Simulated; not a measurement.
# BH2Br− (SMILES [BH2-]Br) at 6 levels

We compute a comparison of 6 runs (U-r2SCAN0/STO-3G, UCAM-B3LYP/STO-3G, UHSE06/STO-3G, UPBE0/STO-3G, UCCSDT/STO-3G, UCCSD(T)/STO-3G) of BH2Br−. 

Program for the calculation: unnamed code.

7 further runs of the same task are left out: 6 that didn't finish, 1 set aside as unsound or not needed.

**1. Starting point**

The species is BH2Br− (4 atoms), meant as a doublet with charge -1. As SMILES, `[BH2-]Br`. The H3–B1 distance was set to 1.819 Å, away from the relaxed value. At this shape a bond of the SMILES string is far longer than usual.

Bond lengths: B1–Br2 2.076 Å, B1–H4 1.213 Å. Angles: Br2–B1–H4 109.1°. A long bond or contact: B1–H3 1.819 Å.

**2. The energy at U-r2SCAN0/STO-3G (run 1)**

Contents of in.yaml:

```yaml
crystal:
  periodic: [false, false, false]
  atoms:
    - {symbol: B, position_ang: [-0.185744, 0.654095, -0.271145]}
    - {symbol: Br, position_ang: [1.734886, 1.086125, 0.388645]}
    - {symbol: H, position_ang: [-0.770230, -0.861690, 0.547550]}
    - {symbol: H, position_ang: [-0.194434, 0.637235, -1.483735]}
basis:
  gaussian:
    orbitals: STO-3G
total_charge: -1
magnetization:
  spin_polarized: true
  initial_magnetization: 1
hamiltonian:
  xc: {name: r2SCAN0}
accuracy: high
```

Started as:

```bash
dft run in.yaml --threads 1 --pin off --max-ram 2610MiB --events-out events.jsonl --progress --plain --runs-dir runs
```

What it wrote:

```text
Warning: RAYON_NUM_THREADS=1 ignored (pool sized by the plan → 1); use --threads N
Functional definition: r2SCAN0
  name "r2SCAN0"
  parameter a = 0.25
  parameter k0 = 0.174
  parameter k1 = 0.065
  parameter a1 = 4.9479
  exchange = (1 - a)*r2scan_x(k0 = k0, k1 = k1, a1 = a1) + a*exact_x
  correlation = r2scan_c
337 factors; integrals over basis functions are off by at most 9.1e-9 eV
mean field evaluation 1: about -69977.1429 eV, gradient 9.4e0 eV
mean field evaluation 2: about -69977.6268 eV, gradient 1.0e1 eV
mean field evaluation 4: about -69978.6222 eV, gradient 4.2e-1 eV
mean field evaluation 8: about -69978.5874 eV, gradient 6.4e-2 eV
mean field evaluation 16: about -69978.5878 eV, gradient 6.0e-6 eV
mean field -69978.58779934 eV, -2571.6656684352 hartree, gradient 1.1e-8 eV, S^2 0.755965; 0 other end points of the search recorded, 0 dependent functions left out
reference -69978.58779989 eV, -2571.6656684554 hartree; 22, 21 occupied and 3, 4 virtual orbitals, 337 factors
Total energy: -69978.58779989 eV, -2571.6656684554 hartree
```

Wall time 6 s (1 thread of Arm Neoverse V1, shared host); peak memory 0.21 GiB.

**3. The energy at UCAM-B3LYP/STO-3G (run 2)**

Contents of molecule.yaml:

```yaml
crystal:
  periodic: [false, false, false]
  atoms:
    - {symbol: B, position_ang: [-0.185744, 0.654095, -0.271145]}
    - {symbol: Br, position_ang: [1.734886, 1.086125, 0.388645]}
    - {symbol: H, position_ang: [-0.770230, -0.861690, 0.547550]}
    - {symbol: H, position_ang: [-0.194434, 0.637235, -1.483735]}
basis:
  gaussian: {orbitals: STO-3G}
total_charge: -1
magnetization: {spin_polarized: true, initial_magnetization: 1}
hamiltonian: {xc: {name: CAM-B3LYP}}
accuracy: high
```

Started as:

```bash
dft run molecule.yaml --threads 1 --pin off --max-ram 2610MiB --events-out events.jsonl --progress --plain --runs-dir runs
```

What it wrote:

```text
Warning: RAYON_NUM_THREADS=1 ignored (pool sized by the plan → 1); use --threads N
Functional definition: CAM-B3LYP
  name "CAM-B3LYP"
  parameter alpha = 0.19
  parameter beta = 0.46
  parameter omega = 0.33/bohr
  parameter ac = 0.81
  exchange = (1 - alpha - beta)*b88_x + beta*b88_x_sr(omega) + alpha*exact_x + beta*exact_x_lr(omega)
  correlation = (1 - ac)*vwn5_c + ac*lyp_c
337 factors; integrals over basis functions are off by at most 9.1e-9 eV
133 factors; integrals over basis functions are off by at most 1.5e-9 eV
mean field evaluation 1: about -69974.0975 eV, gradient 1.0e1 eV
mean field evaluation 2: about -69975.1773 eV, gradient 8.6e0 eV
mean field evaluation 4: about -69975.9128 eV, gradient 4.5e-1 eV
mean field evaluation 8: about -69975.8751 eV, gradient 5.8e-2 eV
mean field evaluation 16: about -69975.8753 eV, gradient 1.3e-5 eV
mean field -69975.87529087 eV, -2571.5659855877 hartree, gradient 1.9e-8 eV, S^2 0.752438; 0 other end points of the search recorded, 0 dependent functions left out
reference -69975.87530309 eV, -2571.5659860366 hartree; 22, 21 occupied and 3, 4 virtual orbitals, 337 factors
Total energy: -69975.87530309 eV, -2571.5659860366 hartree
```

It took 2.5 s on 1 thread of Arm Neoverse V1, shared host; peak memory 0.13 GiB.

Runs 3 to 5 aren't shown in full; the table further down has their settings and results.

**4. A single-point energy at UCCSD(T)/STO-3G (run 6)**

molecule.yaml: that of step 3 with these lines changed.

```diff
@@ -8,6 +8,13 @@
 basis:
-  gaussian: {orbitals: STO-3G}
+  gaussian:
+    orbitals: STO-3G
+accuracy: high
+scf:
+  omitted_lower_state_checks: [cluster_reference, increment]
+magnetization:
+  spin_polarized: true
+  initial_magnetization: 1
+correlation:
+  method: ccsd_t
+  frozen_orbitals: {B: 1, Br: 9, H: 0}
 total_charge: -1
-magnetization: {spin_polarized: true, initial_magnetization: 1}
-hamiltonian: {xc: {name: CAM-B3LYP}}
-accuracy: high
```

Started as:

```bash
dft run molecule.yaml --threads 1 --pin off --max-ram 2610MiB --events-out events.jsonl --progress --plain --runs-dir runs
```

What it wrote:

```text
Warning: RAYON_NUM_THREADS=1 ignored (pool sized by the plan → 1); use --threads N
Functional definition: HF
  name "HF"
  exchange = exact_x
  correlation = 0
these checks for a lower state are left out or cut short: cluster_reference, increment
337 factors; integrals over basis functions are off by at most 9.1e-9 eV
mean field evaluation 1: about -69929.2583 eV, gradient 1.1e1 eV
mean field evaluation 2: about -69929.3227 eV, gradient 1.1e1 eV
mean field evaluation 4: about -69931.6533 eV, gradient 2.3e0 eV
mean field evaluation 8: about -69931.8307 eV, gradient 3.1e-1 eV
mean field evaluation 16: about -69931.8748 eV, gradient 6.8e-4 eV
mean field -69931.87477702 eV, -2569.9489965283 hartree, gradient 4.3e-8 eV, S^2 0.852669; 2 other end points of the search recorded, 0 dependent functions left out
10 core orbitals not correlated: weight in the atoms' cores, before any rotation towards them, 1.000 or more for the frozen orbitals, at most 0.000 for the correlated occupied ones
reference -69931.87477702 eV, -2569.9489965283 hartree; 12, 11 occupied and 3, 4 virtual orbitals, 337 factors
second order -1.14131269 eV of doubles, -0.00000000 eV of singles
cycle   1  -1.48751771 eV  change   -3.5e-1 eV  update   6.9e-2
cycle   2  -1.77781547 eV  change   -2.9e-1 eV  update   4.1e-2
cycle   3  -1.85946251 eV  change   -8.2e-2 eV  update   2.1e-2
cycle   4  -1.88377476 eV  change   -2.4e-2 eV  update   8.9e-3
cycle   5  -1.88818814 eV  change   -4.4e-3 eV  update   3.2e-3
cycle   6  -1.88820943 eV  change   -2.1e-5 eV  update   1.8e-3
cycle   7  -1.88978859 eV  change   -1.6e-3 eV  update   1.2e-3
cycle   8  -1.89065172 eV  change   -8.6e-4 eV  update   5.1e-4
cycle   9  -1.89041437 eV  change    2.4e-4 eV  update   1.7e-4
cycle  10  -1.89054306 eV  change   -1.3e-4 eV  update   6.4e-5
cycle  11  -1.89053351 eV  change    9.5e-6 eV  update   2.4e-5
cycle  12  -1.89053881 eV  change   -5.3e-6 eV  update   9.6e-6
cycle  13  -1.89052900 eV  change    9.8e-6 eV  update   4.6e-6
cycle  14  -1.89052717 eV  change    1.8e-6 eV  update   1.8e-6
cycle  15  -1.89052868 eV  change   -1.5e-6 eV  update   8.7e-7
cycle  16  -1.89052907 eV  change   -3.9e-7 eV  update   2.4e-7
cycle  17  -1.89052899 eV  change    7.8e-8 eV  update   1.1e-7
cycle  18  -1.89052889 eV  change    1.0e-7 eV  update   6.6e-8
cycle  19  -1.89052889 eV  change   -1.4e-9 eV  update   3.6e-8
cycle  20  -1.89052889 eV  change    1.9e-9 eV  update   2.9e-8
cycle  21  -1.89052873 eV  change    1.6e-7 eV  update   6.7e-8
cycle  22  -1.89052863 eV  change    9.8e-8 eV  update   3.2e-8
cycle  23  -1.89052859 eV  change    4.3e-8 eV  update   1.5e-8
cycle  24  -1.89052857 eV  change    1.7e-8 eV  update   9.4e-9
cycle  25  -1.89052857 eV  change    2.4e-9 eV  update   4.9e-9
cycle  26  -1.89052857 eV  change  -1.4e-10 eV  update   2.4e-9
perturbative correction -0.02452214 eV, -0.0009011721 hartree
Total energy: -69933.78982773 eV, -2570.0193733439 hartree
Checks for a lower state left out: cluster_reference, increment
```

Run time: 0.48 s. Hardware: 1 thread of Arm Neoverse V1, shared host.

**5. Overview of the runs**

```tsv
run	level	frozen core orbitals	energy (Eh)	⟨S²⟩	wall time
1	U-r2SCAN0/STO-3G	–	-2571.665668	0.756	6 s
2	UCAM-B3LYP/STO-3G	–	-2571.565986	0.752	2.5 s
3	UHSE06/STO-3G	–	-2571.261085	0.754	2.4 s
4	UPBE0/STO-3G	–	-2571.263406	0.754	1.9 s
5	UCCSDT/STO-3G	10	-2570.019807	0.853	1.4 s
6	UCCSD(T)/STO-3G	10	-2570.019373	0.853	0.48 s
```

**6. What came out**

```
                                           quantity           value
                                run 6: total energy  -2570.01937 Eh
run 6: correlation energy (10 core orbitals frozen)       -70.4 mEh
                              run 6: (T) correction       -0.90 mEh
           run 6: ⟨S²⟩ of the reference determinant           0.853
                               run 6: T1 diagnostic           0.023
```

In words: Totals of different functionals can't be ranked against each other. In runs 1, 2, 3, 4, 5, 6 the basis is minimal, so the values are rough. Spin contamination of the reference: run 5 ⟨S²⟩ = 0.85, run 6 ⟨S²⟩ = 0.85. All runs together took 15 s, the longest 6 s.
